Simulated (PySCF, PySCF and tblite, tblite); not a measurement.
**C5H8FN: a path driven as ring inversion, and NMR exchange**

Aim: the barrier and rate of ring inversion in C5H8FN (`CC1=C(F)CNC1`), and what it does to NMR lines.

Programs: PySCF 2.14.0 with density-fitted response routines of our own, and tblite 0.8.0. All values are computed, except where a source is named. Atoms count from 0 throughout.

## (1) The starting structure

15 atoms, charge 0, multiplicity 1; geometry from: force field or distance geometry start.

Bonds of the start (Å): C0–C1 1.50, C0–H7 1.10, C0–H8 1.09, C0–H9 1.09, C1–C2 1.31, C1–C6 1.49, C2–C4 1.49, C2–F3 1.35, C4–H10 1.10, C4–H11 1.09, C4–N5 1.48, C6–H13 1.10, C6–H14 1.10, N5–C6 1.48, N5–H12 1.01.

## (2) GFN2-xTB relaxation, start minimum

What the job is given:

```
{"job": {"xc": "GFN2-xTB", "basis": "xTB", "kind": "relax"}, "charge": 0, "multiplicity": 1}
C      2.041500     0.288000     0.136600
C      0.555700     0.140900     0.055100
C     -0.342000     1.058700    -0.218000
F     -0.058000     2.347100    -0.521300
C     -1.725100     0.505600    -0.169600
N     -1.561100    -0.943900     0.071100
C     -0.115500    -1.157700     0.335000
H      2.400100     0.045400     1.144200
H      2.527000    -0.375600    -0.581600
H      2.338500     1.315800    -0.081200
H     -2.251600     0.671200    -1.124700
H     -2.305300     0.957700     0.635700
H     -1.800900    -1.437400    -0.773900
H      0.272100    -1.955200    -0.313400
H      0.020300    -1.452700     1.384200
```

On the command line:

```console
$ OMP_NUM_THREADS=1 python ens_run.py task.json out
```

This one command runs the whole study; its stages follow in the order run.

What it wrote:

```text
step      E/eV     max force
  0    -609.87955    1.279
  1    -609.90959    0.811
  2    -609.92073    0.293
  3    -609.92982    0.218
  4    -609.93674    0.170
  5    -609.93996    0.129
  6    -609.94258    0.123
  7    -609.94465    0.105
  8    -609.94588    0.071
  9    -609.94650    0.054
 10    -609.94692    0.050
 11    -609.94727    0.046
 12    -609.94749    0.032
 13    -609.94760    0.026
 14    -609.94768    0.022
 15    -609.94774    0.021
 16    -609.94779    0.016
 17    -609.94784    0.016
 18    -609.94788    0.019
 19    -609.94794    0.021
 20    -609.94801    0.022
 21    -609.94809    0.023
 22    -609.94818    0.028
 23    -609.94828    0.032
 24    -609.94839    0.027
 25    -609.94849    0.023
 26    -609.94859    0.026
 27    -609.94871    0.030
 28    -609.94887    0.041
 29    -609.94909    0.044
 30    -609.94935    0.041
 31    -609.94962    0.048
 32    -609.94996    0.058
 33    -609.95046    0.068
 34    -609.95116    0.086
 35    -609.95186    0.083
 36    -609.95242    0.060
 37    -609.95271    0.099
 38    -609.95313    0.063
 39    -609.95348    0.048
 40    -609.95400    0.035
 41    -609.95413    0.025
 42    -609.95427    0.025
 43    -609.95436    0.021
 44    -609.95444    0.021
 45    -609.95449    0.017
 46    -609.95454    0.019
 47    -609.95458    0.016
 48    -609.95465    0.028
 49    -609.95473    0.033
 50    -609.95482    0.027
 51    -609.95489    0.018
 52    -609.95495    0.017
 53    -609.95499    0.018
 54    -609.95503    0.020
 55    -609.95506    0.012
 56    -609.95508    0.010
 57    -609.95509    0.010
 58    -609.95511    0.008
 59    -609.95511    0.007
 60    -609.95512    0.005
 61    -609.95512    0.005
 62    -609.95513    0.004
 63    -609.95513    0.005
 64    -609.95513    0.006
 65    -609.95514    0.006
 66    -609.95514    0.007
 67    -609.95515    0.007
 68    -609.95516    0.005
 69    -609.95516    0.003
 70    -609.95516    0.004
 71    -609.95516    0.002
```

Gain 0.076 eV; displacement 0.13 Å root mean square.

## (3) Relaxed scan, ring torsion 3 driven

What the job is given:

```
{"job": {"xc": "GFN2-xTB", "basis": "xTB", "coordinate": [["t", [4, 5, 6, 1], 1.0]], "kind": "drive"}, "charge": 0, "multiplicity": 1}
C      2.060570     0.277885     0.113421
C      0.582040     0.140425     0.049671
C     -0.340454     1.045922    -0.240971
F     -0.138329     2.338242    -0.556160
C     -1.737328     0.492422    -0.162890
N     -1.529207    -0.953338    -0.064803
C     -0.139604    -1.150429     0.365689
H      2.418090     0.014781     1.108455
H      2.535452    -0.394414    -0.601054
H      2.355561     1.299644    -0.111429
H     -2.354158     0.768409    -1.020068
H     -2.238832     0.848325     0.747157
H     -1.660738    -1.375105    -0.977762
H      0.312048    -2.016709    -0.120521
H     -0.129525    -1.328071     1.449354
```

What it wrote:

```text
point  coordinate     E/eV
  0     -9.800     -609.94919
  1     -0.000     -609.94374
  2      9.800     -609.94532
  3     19.400     -609.94650
```

The highest point is number 1, 0.1 kcal/mol above the first.

## (4) Nudged elastic band, leg 1

The job, as its differences from that of step 3:

```diff
@@ -1,2 +1,2 @@
-{"job": {"xc": "GFN2-xTB", "basis": "xTB", "coordinate": [["t", [4, 5, 6, 1], 1.0]], "kind": "drive"}, "charge": 0, "multiplicity": 1}
+{"job": {"xc": "GFN2-xTB", "basis": "xTB", "kind": "neb"}, "charge": 0, "multiplicity": 1}
 C      2.060570     0.277885     0.113421
```

What it wrote:

```text
image   E - E0 / eV
  0       0.0000
  1       0.0060
  2       0.0103
  3       0.0115
  4       0.0126
  5       0.0104
  6       0.0077
```

The highest point is number 4, 0.3 kcal/mol above the first.

## (5) Saddle search, leg 1

What the job is given:

```
{"job": {"xc": "GFN2-xTB", "basis": "xTB", "kind": "saddle"}, "charge": 0, "multiplicity": 1}
C      2.067625     0.304162     0.180403
C      0.591590     0.152836     0.086906
C     -0.327165     1.059908    -0.208487
F     -0.115886     2.362071    -0.473374
C     -1.720276     0.513181    -0.233855
N     -1.532142    -0.871870     0.190079
C     -0.099377    -1.170332     0.271153
H      2.421007     0.041973     1.177127
H      2.552327    -0.362933    -0.532387
H      2.354944     1.329006    -0.038532
H     -2.172376     0.609506    -1.230927
H     -2.366432     1.042359     0.478475
H     -2.015622    -1.517096    -0.419822
H      0.238243    -1.880235    -0.497253
H      0.123539    -1.612537     1.250495
```

What it wrote:

```text
step      E/eV     max force
  0    -609.94254   0.0499
  1    -609.94349   0.0919
  2    -609.94433   0.0348
  3    -609.94392   0.0408
  4    -609.94371   0.0820
  5    -609.94388   0.0033
lowest wavenumbers (cm-1): -82.9 122.6 184.0 231.0 294.6 392.3
```

Point group C1; 1 imaginary mode, 83i cm⁻¹, carried by N5, H12, C6, C4. Steps downhill from it reached both ends.

## (6) Shieldings, start: BHandHLYP/pcSseg-1

What the job is given:

```
{"job": {"kind": "nmr", "xc": "BHandHLYP", "basis": "pcSseg-1", "pop": false}, "charge": 0, "multiplicity": 1}
C      2.060570     0.277885     0.113421
C      0.582040     0.140425     0.049671
C     -0.340454     1.045922    -0.240971
F     -0.138329     2.338242    -0.556160
C     -1.737328     0.492422    -0.162890
N     -1.529207    -0.953338    -0.064803
C     -0.139604    -1.150429     0.365689
H      2.418090     0.014781     1.108455
H      2.535452    -0.394414    -0.601054
H      2.355561     1.299644    -0.111429
H     -2.354158     0.768409    -1.020068
H     -2.238832     0.848325     0.747157
H     -1.660738    -1.375105    -0.977762
H      0.312048    -2.016709    -0.120521
H     -0.129525    -1.328071     1.449354
```

What it wrote:

```text
coarse grid: 12544 points
cycle   1  E = -349.5782108034  dE =  1.228e+00  |g| = 5.015e-01  |ddm| = 3.489e+00
cycle   2  E = -349.5923826157  dE = -1.417e-02  |g| = 4.800e-01  |ddm| = 7.510e-01
cycle   3  E = -349.6299492187  dE = -3.757e-02  |g| = 6.083e-02  |ddm| = 3.754e-01
cycle   4  E = -349.6306735540  dE = -7.243e-04  |g| = 2.010e-02  |ddm| = 6.541e-02
cycle   5  E = -349.6307603800  dE = -8.683e-05  |g| = 6.901e-03  |ddm| = 2.466e-02
cycle   6  E = -349.6307708142  dE = -1.043e-05  |g| = 1.902e-03  |ddm| = 7.114e-03
cycle   7  E = -349.6307716480  dE = -8.338e-07  |g| = 4.296e-04  |ddm| = 1.995e-03
final grid: 121616 points
cycle   8  E = -349.6698755674  dE = -1.837e-05  |g| = 4.088e-03  |ddm| = 1.506e-02
cycle   9  E = -349.6698755814  dE = -1.407e-08  |g| = 4.315e-03  |ddm| = 6.805e-03
cycle  10  E = -349.6698789794  dE = -3.398e-06  |g| = 4.228e-04  |ddm| = 3.602e-03
cycle  11  E = -349.6698790089  dE = -2.949e-08  |g| = 1.242e-04  |ddm| = 4.242e-04
cycle  12  E = -349.6698790120  dE = -3.155e-09  |g| = 3.288e-05  |ddm| = 1.268e-04
cycle  13  E = -349.6698790123  dE = -2.365e-10  |g| = 1.003e-05  |ddm| = 3.468e-05
converged SCF energy = -349.6698790123

GIAO shielding tensors (ppm)
atom      isotropic    diamagn.    paramagn.     s11        s22        s33       span
  0 C      175.729     242.957     -67.228    160.162    181.120    185.906     25.744
  1 C       65.318     265.481    -200.162    -34.347     79.152    151.151    185.497
  2 C       17.252     252.024    -234.772    -79.332     50.876     80.212    159.544
  3 F      338.403     475.863    -137.460    235.334    319.467    460.407    225.073
  4 C      133.102     246.285    -113.183    101.840    136.050    161.417     59.577
  5 N      229.140     321.575     -92.435    180.779    240.227    266.414     85.635
  6 C      128.914     243.211    -114.298     94.806    130.260    161.674     66.868
  7 H       30.447      28.293       2.155     25.880     27.999     37.462     11.582
  8 H       30.368      28.558       1.810     25.763     28.116     37.225     11.462
  9 H       29.404      28.808       0.596     24.453     29.034     34.725     10.272
 10 H       28.419      29.224      -0.805     24.771     26.789     33.698      8.927
 11 H       27.906      28.723      -0.817     23.496     26.602     33.620     10.124
 12 H       30.873      33.465      -2.592     22.152     29.511     40.957     18.805
 13 H       28.570      30.726      -2.156     24.528     27.859     33.324      8.796
 14 H       28.021      29.641      -1.620     23.337     27.425     33.301      9.965
```

Wall time 13 s (1 thread of Arm Neoverse V2, shared host); peak memory 0.74 GiB.

In short: HOMO -7.78 eV, LUMO 1.98 eV; dipole 1.45 D.

## (7) Shieldings, saddle of leg 1: BHandHLYP/pcSseg-1

What the job is given:

```
{"job": {"kind": "nmr", "xc": "BHandHLYP", "basis": "pcSseg-1", "pop": false}, "charge": 0, "multiplicity": 1}
C      2.067479     0.300555     0.163324
C      0.591834     0.146576     0.063890
C     -0.328177     1.056770    -0.214682
F     -0.115654     2.358723    -0.480847
C     -1.723584     0.513751    -0.221983
N     -1.535372    -0.888509     0.144446
C     -0.102888    -1.169672     0.286612
H      2.407119     0.024332     1.160973
H      2.565413    -0.352835    -0.552711
H      2.353628     1.329750    -0.036625
H     -2.201384     0.653192    -1.200350
H     -2.348756     1.014219     0.529791
H     -1.974391    -1.511921    -0.519317
H      0.255101    -1.927241    -0.422096
H      0.089631    -1.547690     1.299574
```

What it wrote:

```text
coarse grid: 12544 points
cycle   1  E = -349.5786580868  dE =  1.237e+00  |g| = 5.017e-01  |ddm| = 3.489e+00
cycle   2  E = -349.5931673911  dE = -1.451e-02  |g| = 4.782e-01  |ddm| = 7.381e-01
cycle   3  E = -349.6304436626  dE = -3.728e-02  |g| = 6.029e-02  |ddm| = 3.690e-01
cycle   4  E = -349.6311400172  dE = -6.964e-04  |g| = 2.083e-02  |ddm| = 6.470e-02
cycle   5  E = -349.6312330618  dE = -9.304e-05  |g| = 6.782e-03  |ddm| = 2.430e-02
cycle   6  E = -349.6312431862  dE = -1.012e-05  |g| = 1.807e-03  |ddm| = 6.748e-03
cycle   7  E = -349.6312439360  dE = -7.497e-07  |g| = 4.385e-04  |ddm| = 1.923e-03
final grid: 121616 points
cycle   8  E = -349.6703424597  dE = -1.862e-05  |g| = 4.192e-03  |ddm| = 1.381e-02
cycle   9  E = -349.6703424119  dE =  4.775e-08  |g| = 4.466e-03  |ddm| = 7.015e-03
cycle  10  E = -349.6703460689  dE = -3.657e-06  |g| = 4.244e-04  |ddm| = 3.754e-03
cycle  11  E = -349.6703460993  dE = -3.041e-08  |g| = 1.269e-04  |ddm| = 4.266e-04
cycle  12  E = -349.6703461027  dE = -3.406e-09  |g| = 3.290e-05  |ddm| = 1.336e-04
cycle  13  E = -349.6703461029  dE = -2.373e-10  |g| = 1.116e-05  |ddm| = 3.568e-05
converged SCF energy = -349.6703461029

GIAO shielding tensors (ppm)
atom      isotropic    diamagn.    paramagn.     s11        s22        s33       span
  0 C      175.790     242.625     -66.835    159.638    181.398    186.335     26.697
  1 C       68.095     265.168    -197.073    -33.451     91.081    146.654    180.105
  2 C       21.554     251.515    -229.961    -73.914     54.180     84.397    158.311
  3 F      338.374     475.725    -137.351    235.746    324.622    454.754    219.008
  4 C      132.785     245.334    -112.548    104.572    131.578    162.205     57.633
  5 N      245.208     321.431     -76.223    180.538    253.931    301.156    120.617
  6 C      128.322     242.567    -114.245     97.944    125.492    161.529     63.585
  7 H       30.394      28.124       2.270     25.795     27.971     37.416     11.621
  8 H       30.489      28.333       2.156     25.885     28.155     37.428     11.543
  9 H       29.361      28.691       0.669     24.487     28.994     34.600     10.113
 10 H       27.975      29.189      -1.215     24.310     26.567     33.047      8.737
 11 H       27.747      28.280      -0.533     23.194     26.386     33.660     10.466
 12 H       31.418      32.562      -1.145     22.116     30.162     41.976     19.860
 13 H       28.133      30.628      -2.495     24.108     27.632     32.658      8.549
 14 H       27.859      29.562      -1.704     22.870     27.410     33.296     10.426
```

Run time: 13 s. Hardware: 1 thread of Arm Neoverse V2, shared host; peak memory 0.86 GiB.

Key values: HOMO -7.48 eV, LUMO 1.98 eV; dipole 1.76 D.

## (8) Shieldings, end: BHandHLYP/pcSseg-1

What the job is given:

```
{"job": {"kind": "nmr", "xc": "BHandHLYP", "basis": "pcSseg-1", "pop": false}, "charge": 0, "multiplicity": 1}
C      2.070610     0.309507     0.186814
C      0.597288     0.153382     0.061827
C     -0.322331     1.066191    -0.211192
F     -0.111352     2.373331    -0.449377
C     -1.711764     0.511861    -0.266085
N     -1.519125    -0.833620     0.260471
C     -0.097086    -1.171663     0.224663
H      2.394368     0.024860     1.187395
H      2.581085    -0.336583    -0.526975
H      2.357629     1.341114     0.001226
H     -2.102819     0.545033    -1.296035
H     -2.403527     1.070767     0.375201
H     -2.094636    -1.522644    -0.204905
H      0.175617    -1.847070    -0.602319
H      0.181276    -1.665013     1.163066
```

What it wrote:

```text
coarse grid: 12544 points
cycle   1  E = -349.5790930141  dE =  1.248e+00  |g| = 5.015e-01  |ddm| = 3.493e+00
cycle   2  E = -349.5938050449  dE = -1.471e-02  |g| = 4.770e-01  |ddm| = 7.310e-01
cycle   3  E = -349.6308851041  dE = -3.708e-02  |g| = 6.034e-02  |ddm| = 3.658e-01
cycle   4  E = -349.6315754914  dE = -6.904e-04  |g| = 2.126e-02  |ddm| = 6.599e-02
cycle   5  E = -349.6316723712  dE = -9.688e-05  |g| = 6.787e-03  |ddm| = 2.486e-02
cycle   6  E = -349.6316824785  dE = -1.011e-05  |g| = 1.801e-03  |ddm| = 6.790e-03
cycle   7  E = -349.6316832162  dE = -7.377e-07  |g| = 4.368e-04  |ddm| = 1.892e-03
final grid: 121616 points
cycle   8  E = -349.6707680152  dE = -1.838e-05  |g| = 4.186e-03  |ddm| = 1.439e-02
cycle   9  E = -349.6707679783  dE =  3.691e-08  |g| = 4.461e-03  |ddm| = 7.011e-03
cycle  10  E = -349.6707716228  dE = -3.645e-06  |g| = 4.219e-04  |ddm| = 3.731e-03
cycle  11  E = -349.6707716532  dE = -3.044e-08  |g| = 1.283e-04  |ddm| = 4.219e-04
cycle  12  E = -349.6707716568  dE = -3.597e-09  |g| = 3.225e-05  |ddm| = 1.471e-04
cycle  13  E = -349.6707716571  dE = -2.460e-10  |g| = 1.257e-05  |ddm| = 3.925e-05
converged SCF energy = -349.6707716571

GIAO shielding tensors (ppm)
atom      isotropic    diamagn.    paramagn.     s11        s22        s33       span
  0 C      175.630     242.549     -66.919    159.476    181.167    186.247     26.771
  1 C       67.998     264.698    -196.700    -33.547     90.281    147.260    180.808
  2 C       21.398     251.326    -229.928    -74.211     55.497     82.908    157.119
  3 F      337.231     475.460    -138.229    235.347    323.933    452.413    217.067
  4 C      133.226     246.039    -112.812    108.777    129.723    161.179     52.402
  5 N      241.061     320.698     -79.637    177.883    241.077    304.223    126.340
  6 C      128.786     243.233    -114.447    102.495    123.685    160.177     57.682
  7 H       30.337      28.082       2.254     25.685     27.954     37.371     11.685
  8 H       30.509      28.238       2.271     25.912     28.173     37.441     11.528
  9 H       29.361      28.611       0.750     24.486     28.983     34.614     10.128
 10 H       27.876      29.257      -1.381     24.149     26.431     33.047      8.898
 11 H       27.880      28.290      -0.410     23.554     26.276     33.810     10.256
 12 H       31.633      31.985      -0.352     22.432     30.267     42.199     19.767
 13 H       28.052      30.581      -2.529     23.981     27.439     32.737      8.756
 14 H       28.016      29.799      -1.783     23.287     27.326     33.436     10.149
```

Wall time 13 s (1 thread of Arm Neoverse V2, shared host); peak memory 0.79 GiB.

In short: HOMO -7.44 eV, LUMO 2.00 eV; dipole 1.88 D.

## (9) Barriers, rates and exchange

What the job is given:

```
{"job": {"smiles": "CC1=C(F)CNC1", "charge": 0, "mult": 1, "motion": "ring", "what": "5-membered ring", "atoms": [1, 2, 4, 5, 6], "ring": [1, 2, 4, 5, 6], "study": "path", "level": {"kind": "nmr", "xc": "BHandHLYP", "basis": "pcSseg-1"}, "fields": [60, 90, 360], "first": 4, "seed": 433, "kind": "path"}, "charge": 0, "multiplicity": 1}
C      2.060570     0.277885     0.113421
C      0.582040     0.140425     0.049671
C     -0.340454     1.045922    -0.240971
F     -0.138329     2.338242    -0.556160
C     -1.737328     0.492422    -0.162890
N     -1.529207    -0.953338    -0.064803
C     -0.139604    -1.150429     0.365689
H      2.418090     0.014781     1.108455
H      2.535452    -0.394414    -0.601054
H      2.355561     1.299644    -0.111429
H     -2.354158     0.768409    -1.020068
H     -2.238832     0.848325     0.747157
H     -1.660738    -1.375105    -0.977762
H      0.312048    -2.016709    -0.120521
H     -0.129525    -1.328071     1.449354
```

What it wrote:

```text
stationary points (kcal/mol above the start)
  n  kind          group   xTB      DFT    lowest mode
  0  minimum      C1       0.00     0.00     123.4
  1  saddle       C1       0.26    -0.23     -82.9
  2  minimum      C1       0.18    -0.50     100.2

GFN2-xTB energies: T/K, barrier G, reaction G (kcal/mol), k forward, k back (1/s)
 150.00    -0.06    -0.23   3.88e+12   1.78e+12
 200.00     0.02    -0.24   3.96e+12   2.16e+12
 250.00     0.12    -0.25   4.07e+12   2.47e+12
 298.15     0.24    -0.25   4.17e+12   2.72e+12
 350.00     0.37    -0.26   4.28e+12   2.94e+12
 400.00     0.51    -0.27   4.37e+12   3.13e+12
 500.00     0.83    -0.27   4.53e+12   3.44e+12

BHandHLYP/pcSseg-1 + D3(BJ) energies: T/K, barrier G, reaction G (kcal/mol), k forward, k back (1/s)
 150.00    -0.56    -0.91   2.04e+13   9.68e+11
 200.00    -0.48    -0.92   1.38e+13   1.37e+12
 250.00    -0.37    -0.93    1.1e+13   1.71e+12
 298.15    -0.26    -0.93   9.63e+12      2e+12
 350.00    -0.12    -0.94   8.72e+12   2.26e+12
 400.00     0.02    -0.94   8.15e+12   2.49e+12
 500.00     0.33    -0.95   7.46e+12   2.87e+12
```

Barriers by level (kcal/mol; entropies in cal/(mol K)). Zero-point and thermal terms come from xTB in every row. ΔG‡ leaves symmetry out; the rate counts one path; effective ΔG‡, where given, is the barrier that would give that rate by Eyring's equation alone:

```csv
level,ΔE‡,with zero-point,ΔH‡,ΔS‡,ΔG‡ (298 K),ΔE of reaction,k at 298 K (1/s),effective ΔG‡
GFN2-xTB,0.26,-0.17,-0.57,-2.7,0.24,0.18,–,–
BHandHLYP/pcSseg-1 + D3(BJ),-0.24,-0.66,-1.07,-2.7,-0.26,-0.50,–,–
```

Where the barrier is not positive, the rates in the log have no meaning.

## (10) What came out

| quantity | value |
| --- | --- |
| barrier (GFN2-xTB) | ΔE‡ 0.3 kcal/mol |
| xTB's saddle at BHandHLYP/pcSseg-1 + D3(BJ) | -0.2 kcal/mol from the start, -0.7 with zero-point energy |

**Reading.** On the xTB geometries BHandHLYP/pcSseg-1 + D3(BJ) finds no proper saddle: the saddle lies below the start, so these points are not stationary on its surface, or the level is too crude. No rate or coalescence follows from it.
